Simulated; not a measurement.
# LuAl2Ge2: a Al atom hops into a vacancy

One Al atom is taken out of a 2×2×1 supercell of LuAl2Ge2. How high is the barrier for its neighbour Al1, 3.04 Å away, to move into the hole? The program relaxes both ends, then the band.

Program: an electronic-structure code. Level of theory: DFT PBE, plane waves, PAW, scalar-relativistic, no spin polarisation. These are calculated values, not measurements.

## 1. The structure to begin with

The cell holds 19 atoms (Al7Ge8Lu4): a = 8.352 Å, b = 8.352 Å, c = 6.640 Å, α = 90.00°, β = 90.00°, γ = 120.00°.

The empty site lies at (0.02, 2.45, 4.25) Å, and Al1 starts at (2.10, 1.22, 2.41) Å. All atoms were shaken by about 0.02 Å to break the symmetry.

As a file:

```xyz
19
Lattice="8.3520 0.0000 0.0000 -4.1760 7.2331 0.0000 0.0000 0.0000 6.6405" Properties=species:S:1:pos:R:3 pbc="T T T"
Al    2.1017    1.2212    2.4050
Lu   -0.0156   -0.0009   -0.0037
Ge   -0.0035    2.4312    1.6550
Ge    2.0846    1.2005    4.9828
Al   -2.0904    6.0354    4.2734
Al   -0.0003    4.8334    2.3811
Lu   -2.0409    3.5933    0.0152
Ge   -2.1079    6.0162    1.6580
Ge    0.0057    4.8109    4.9841
Al    4.1781    2.4128    4.2689
Al    6.2749    1.1945    2.4121
Lu    4.1704    0.0320    0.0044
Ge    4.1920    2.3715    1.6640
Ge    6.2640    1.2033    4.9587
Al    2.0989    5.9839    4.2060
Al    4.1552    4.7875    2.3842
Lu    2.0922    3.6295   -0.0029
Ge    2.0771    6.0687    1.6607
Ge    4.1748    4.8542    4.9764
```

## 2. The band

crystal.atoms is the first end and neb.final_atoms the second, which differs in Al1 alone.

Contents of input.yaml:

```yaml
crystal:
  lattice:
    - [8.35204634, 2.51e-06, 0.0]
    - [-4.176022, 7.23308498, 0.0]
    - [0.0, 0.0, 6.640476]
  atoms:
    - { symbol: Al, position: [0.33605545, 0.16883532, 0.36217362] }
    - { symbol: Lu, position: [-0.0019374, -0.0001287, -0.00055587] }
    - { symbol: Ge, position: [0.16764085, 0.33611996, 0.24923447] }
    - { symbol: Ge, position: [0.33258453, 0.16597758, 0.75036817] }
    - { symbol: Al, position: [0.1669239, 0.83441691, 0.64353398] }
    - { symbol: Al, position: [0.33408042, 0.66823372, 0.35857716] }
    - { symbol: Lu, position: [0.00403544, 0.49679352, 0.00228604] }
    - { symbol: Ge, position: [0.16350051, 0.83175857, 0.24968355] }
    - { symbol: Ge, position: [0.33324098, 0.66512638, 0.75055687] }
    - { symbol: Al, position: [0.66703896, 0.33357505, 0.64285677] }
    - { symbol: Al, position: [0.83386963, 0.16514554, 0.36324652] }
    - { symbol: Lu, position: [0.50153259, 0.00442154, 0.00066548] }
    - { symbol: Ge, position: [0.66584104, 0.32786182, 0.25058701] }
    - { symbol: Ge, position: [0.83317686, 0.16636689, 0.74673691] }
    - { symbol: Al, position: [0.66495037, 0.8272951, 0.63339511] }
    - { symbol: Al, position: [0.8284525, 0.66188668, 0.35904609] }
    - { symbol: Lu, position: [0.50139637, 0.50178658, -0.00043741] }
    - { symbol: Ge, position: [0.66819863, 0.8390146, 0.25009458] }
    - { symbol: Ge, position: [0.83541121, 0.67110812, 0.74940273] }
kpoints:
  mp_grid: { grid: [2, 2, 2] }
magnetization:
  spin_polarized: false
scf:
  occupations: { method: cold, width: 0.15 }
hamiltonian:
  pseudopotentials: { kind: paw }
  xc: pbe
basis:
  ecutwfc: 420
neb:
  images: 3
  relax_end_points: true
  climbing: true
  f_tol: 0.05
  max_iterations: 40
  order_check: false
  final_atoms:
    - { symbol: Al, position: [0.17166775, 0.33922461, 0.63998992] }
    - { symbol: Lu, position: [-0.0019374, -0.0001287, -0.00055587] }
    - { symbol: Ge, position: [0.16764085, 0.33611996, 0.24923447] }
    - { symbol: Ge, position: [0.33258453, 0.16597758, 0.75036817] }
    - { symbol: Al, position: [0.1669239, 0.83441691, 0.64353398] }
    - { symbol: Al, position: [0.33408042, 0.66823372, 0.35857716] }
    - { symbol: Lu, position: [0.00403544, 0.49679352, 0.00228604] }
    - { symbol: Ge, position: [0.16350051, 0.83175857, 0.24968355] }
    - { symbol: Ge, position: [0.33324098, 0.66512638, 0.75055687] }
    - { symbol: Al, position: [0.66703896, 0.33357505, 0.64285677] }
    - { symbol: Al, position: [0.83386963, 0.16514554, 0.36324652] }
    - { symbol: Lu, position: [0.50153259, 0.00442154, 0.00066548] }
    - { symbol: Ge, position: [0.66584104, 0.32786182, 0.25058701] }
    - { symbol: Ge, position: [0.83317686, 0.16636689, 0.74673691] }
    - { symbol: Al, position: [0.66495037, 0.8272951, 0.63339511] }
    - { symbol: Al, position: [0.8284525, 0.66188668, 0.35904609] }
    - { symbol: Lu, position: [0.50139637, 0.50178658, -0.00043741] }
    - { symbol: Ge, position: [0.66819863, 0.8390146, 0.25009458] }
    - { symbol: Ge, position: [0.83541121, 0.67110812, 0.74940273] }
```

On the command line:

```console
dft run input.yaml --threads 4 --pin off --max-ram 8192MiB --backend cpu --events-out ev --progress --plain --runs-dir out
```

Q: Predict the outcome of this session. Wanted: relaxation of the ends; barrier forwards; barrier backwards; second end relative to first; highest image.

The runs gave:

| quantity | value |
| --- | --- |
| relaxation of the ends | 0.481 eV lower, moves up to 0.20 Å; 0.542 eV lower, moves up to 0.21 Å |
| barrier forwards | 1.049 eV |
| barrier backwards | 1.049 eV |
| second end relative to first | 0.000 eV |
| highest image | 2 of 0 to 4, climbing |
| band iterations | 5 |

**Reading.** Along this path the system climbs 1.05 eV from the first end (41 kT at 300 K); with a typical attempt rate of 10^13 per second that is roughly 10^-5 events a second. Both ends agree in energy to 1 meV. The input switches the test of curvatures off, so the top was not shown to be a first-order saddle. In 19 atoms the vacancy feels its images, and neither cell size nor mesh was tested. The k-mesh is coarse for this cell.

Time and hardware: the run behind this (19 atoms in its input) took 5.9 min of wall time on 4 threads of Arm Neoverse V1, with a peak memory of 2.4 GiB. The host was shared, so the time is rough. The program was a development build.
